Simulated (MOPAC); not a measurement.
**C6H6O3 (1,2,4-benzenetriol) at PM6-ORG**

What is the vertical ionisation energy of C6H6O3 (1,2,4-benzenetriol) at PM6-ORG? 

Program for the calculation: MOPAC 23.2.5.

6 further runs of the same task are left out: 6 set aside as unsound or not needed.

### Step 1. Starting point

C6H6O3: 15 atoms, total charge 0, spin state singlet. SMILES: `Oc1ccc(O)c(O)c1`. Geometry: optimised at PM6-ORG. This is one conformer, not always the lowest.

Bond lengths: O1–C2 1.362 Å, C2–C3 1.399 Å, C3–C4 1.391 Å, C4–C5 1.393 Å, C5–O6 1.371 Å, C5–C7 1.421 Å, C7–O8 1.359 Å, C2–C9 1.400 Å, C7–C9 1.394 Å, O1–H10 0.946 Å, C3–H11 1.085 Å, C4–H12 1.087 Å, O6–H13 0.946 Å, O8–H14 0.948 Å, C9–H15 1.091 Å. Some angles: O1–C2–C3 123.9°, O1–C2–C9 114.7°, C3–C2–C9 121.4°, C2–C3–C4 119.2°, C3–C4–C5 120.4°, C4–C5–O6 124.3°, C4–C5–C7 120.2°, O6–C5–C7 115.5°, C5–C7–O8 125.9°, C5–C7–C9 119.4°.

### Step 2. The harmonic vibrations at PM6-ORG

The input, input.mop:

```
force thermo(298,398,100) pm6-org aux(precision=6) threads=1
PM6-ORG frequencies

O 1.794489 1 1.395367 1 1.782845 1
C 1.016826 1 0.740583 1 0.876689 1
C 1.430577 1 0.421527 1 -0.420552 1
C 0.554616 1 -0.250495 1 -1.266620 1
C -0.719801 1 -0.601875 1 -0.827522 1
O -1.644889 1 -1.262966 1 -1.593174 1
C -1.136337 1 -0.275741 1 0.491092 1
O -2.347186 1 -0.561029 1 1.037973 1
C -0.259204 1 0.397753 1 1.339688 1
H 2.641707 1 1.599066 1 1.414276 1
H 2.422121 1 0.693237 1 -0.766785 1
H 0.865571 1 -0.503553 1 -2.276721 1
H -1.284867 1 -1.445647 1 -2.448237 1
H -2.895037 1 -1.016834 1 0.412775 1
H -0.565907 1 0.654395 1 2.354631 1
```

The run is started by

```console
$ mopac input.mop
```

input.out:

```text
MOPAC v23.2.5
PM6-ORG CALCULATION RESULTS
[...]
           Empirical Formula: C6 H6 O3  =    15 atoms
      MOLECULAR POINT GROUP   :   Cs
[...]
 DIPOLE           X         Y         Z       TOTAL
 POINT-CHG.     0.628     2.960     0.012     3.026
 HYBRID         0.564     0.441     0.001     0.716
 SUM            1.192     3.401     0.013     3.604
          GRADIENT NORM =   0.04956
[...]
          ZERO POINT ENERGY      66.717 KCAL/MOL
[...]
 FREQUENCY           106.13         C  3 -- C  4         +18.3% (126.5%)      0.0%
[...]
 FREQUENCY           137.22         C  3 -- C  4         +18.5% (106.0%)      0.0%
[...]
 FREQUENCY          2946.14         C  3 -- H 11         +83.6% ( 92.7%)    100.0%
[...]
 FREQUENCY          3121.73         O  8 -- H 14         +95.7% ( 98.0%)     99.7%
[...]
 FREQUENCY          3134.64         O  6 -- H 13         +55.6% ( 74.7%)     99.6%
[...]
 FREQUENCY          3137.12         O  1 -- H 10         +57.7% ( 76.1%)     99.5%
[...]
   TEMP. (K)   PARTITION FUNCTION   H.O.F.    ENTHALPY  HEAT CAPACITY ENTROPY
                                   KCAL/MOL   CAL/MOLE    CAL/K/MOL  CAL/K/MOL
 298.00  VIB.     0.5206D+02                  3562.4016    25.9669    19.8086
         ROT.     0.4418D+06                   888.2803     2.9808    28.8118
         INT.     0.2300D+08                  4450.6819    28.9477    48.6204
         TRA.     0.1369D+28                  1480.4672     4.9680    40.4073
         TOT.                     -103.948    5931.1491    33.9157    89.0277
 298.00  VIB.     0.5206D+02                  3562.4016    25.9669    19.8086
         ROT.     0.4418D+06                   888.2803     2.9808    28.8118
[...]
           FORCE CONSTANT IN CARTESIAN COORDINATES (Millidynes/A)
    ATOM   CHEMICAL       X               Y               Z
   NUMBER   SYMBOL  FORCE CONSTANT  FORCE CONSTANT  FORCE CONSTANT
      1       O        7.491177        5.965558        0.248169
      2       C       11.319300       11.477545        2.042371
      3       C       11.262530       10.604532        2.046198
      4       C       11.302393       10.719172        2.072078
      5       C       11.069100       11.252625        1.767709
      6       O        7.606286        5.800369        0.183873
      7       C       11.340223       11.017524        1.962976
      8       O        7.376851        6.371566        0.261037
      9       C       11.461948       10.782134        2.035622
     10       H        1.731603        4.690440        0.047772
[...]
 * JOB ENDED NORMALLY *
[...]
```

It took 0.66 s on 1 thread of Arm Neoverse N1, shared host.

### Step 3. The doublet cation: a single-point energy at PM6-ORG

The input, run.mop:

```
pm6-org 1scf disp doublet uhf charge=1 threads=1 aux(precision=6)
C6H6O3

O      1.794489 1     1.395367 1     1.782845 1
C      1.016826 1     0.740583 1     0.876689 1
C      1.430577 1     0.421527 1    -0.420552 1
C      0.554616 1    -0.250495 1    -1.266620 1
C     -0.719801 1    -0.601875 1    -0.827522 1
O     -1.644889 1    -1.262966 1    -1.593174 1
C     -1.136337 1    -0.275741 1     0.491092 1
O     -2.347186 1    -0.561029 1     1.037973 1
C     -0.259204 1     0.397753 1     1.339688 1
H      2.641707 1     1.599066 1     1.414276 1
H      2.422121 1     0.693237 1    -0.766785 1
H      0.865571 1    -0.503553 1    -2.276721 1
H     -1.284867 1    -1.445647 1    -2.448237 1
H     -2.895037 1    -1.016834 1     0.412775 1
H     -0.565907 1     0.654395 1     2.354631 1
```

The run is started by

```console
$ mopac run.mop
```

run.out, shortened:

```text
MOPAC v23.2.5
PM6-ORG CALCULATION RESULTS
[...]
           Empirical Formula: C6 H6 O3  =    15 atoms
      MOLECULAR POINT GROUP   :   Cs
[...]
     SCF FIELD WAS ACHIEVED
[...]
                              SUM =         88.43600 KCAL/MOL = FINAL HEAT OF FORMATION
          TOTAL ENERGY            =      -1686.61716 EV
          ELECTRONIC ENERGY       =      -7232.29620 EV
          CORE-CORE REPULSION     =       5545.67904 EV
          COSMO AREA              =        148.18 SQUARE ANGSTROMS
          COSMO VOLUME            =        140.78 CUBIC ANGSTROMS
          IONIZATION POTENTIAL    =         14.915723 EV
          ALPHA SOMO LUMO (EV)    =        -14.916 -5.716
          BETA  SOMO LUMO (EV)    =        -15.082 -7.890
          NO. OF ALPHA ELECTRONS  =         24
          NO. OF BETA  ELECTRONS  =         23
          MOLECULAR WEIGHT        =        126.1116         POINT GROUP:  Cs
[...]
                             CARTESIAN COORDINATES
   1    O        1.794489000     1.395367000     1.782845000
[...]
              NET ATOMIC CHARGES AND DIPOLE CONTRIBUTIONS
  ATOM NO.   TYPE          CHARGE      No. of ELECS.   s-Pop       p-Pop
    1          O          -0.386689        6.3867     1.88509     4.50160
    2          C           0.443166        3.5568     1.03750     2.51934
    3          C          -0.064569        4.0646     1.05457     3.01000
    4          C          -0.094247        4.0942     1.03739     3.05686
    5          C           0.239054        3.7609     1.04583     2.71512
    6          O          -0.404791        6.4048     1.88583     4.51896
    7          C           0.402916        3.5971     1.03779     2.55929
    8          O          -0.363226        6.3632     1.88555     4.47768
    9          C          -0.240005        4.2400     1.03248     3.20752
   10          H           0.341542        0.6585     0.65846
   11          H           0.123760        0.8762     0.87624
   12          H           0.125536        0.8745     0.87446
[...]
 DIPOLE           X         Y         Z       TOTAL
 POINT-CHG.     2.346    -0.163    -2.928     3.756
 HYBRID        -0.022    -0.274    -0.704     0.756
 SUM            2.324    -0.437    -3.632     4.334
[...]
                    (S**2)  =    0.840335
[...]
 * JOB ENDED NORMALLY *
[...]
```

Run time: 0.06 s. Hardware: 1 thread of Arm Neoverse N1, shared host.

### Step 4. Results

At PM6-ORG:

```
                                          quantity            value
                 run 2, PM6-ORG: heat of formation  -103.9 kcal/mol
        run 2, PM6-ORG: lowest harmonic wavenumber         106 cm⁻¹
       run 2, PM6-ORG: highest harmonic wavenumber        3137 cm⁻¹
                 run 2, PM6-ORG: zero-point energy     279.1 kJ/mol
                      doublet cation: total energy     -61.98204 Eh
        doublet cation: HOMO energy (over α and β)        -14.92 eV
        doublet cation: LUMO energy (over α and β)         -7.89 eV
                 doublet cation: dispersion energy   -116.55 kJ/mol
                 doublet cation: heat of formation    88.4 kcal/mol
                              doublet cation: ⟨S²⟩            0.840
vertical ionisation energy (to the doublet cation)         8.343 eV
```

Removing an electron at fixed nuclei costs 8.34 eV (805 kJ/mol). All 39 modes (run 2, PM6-ORG) are real, so the shape is a minimum at this level.
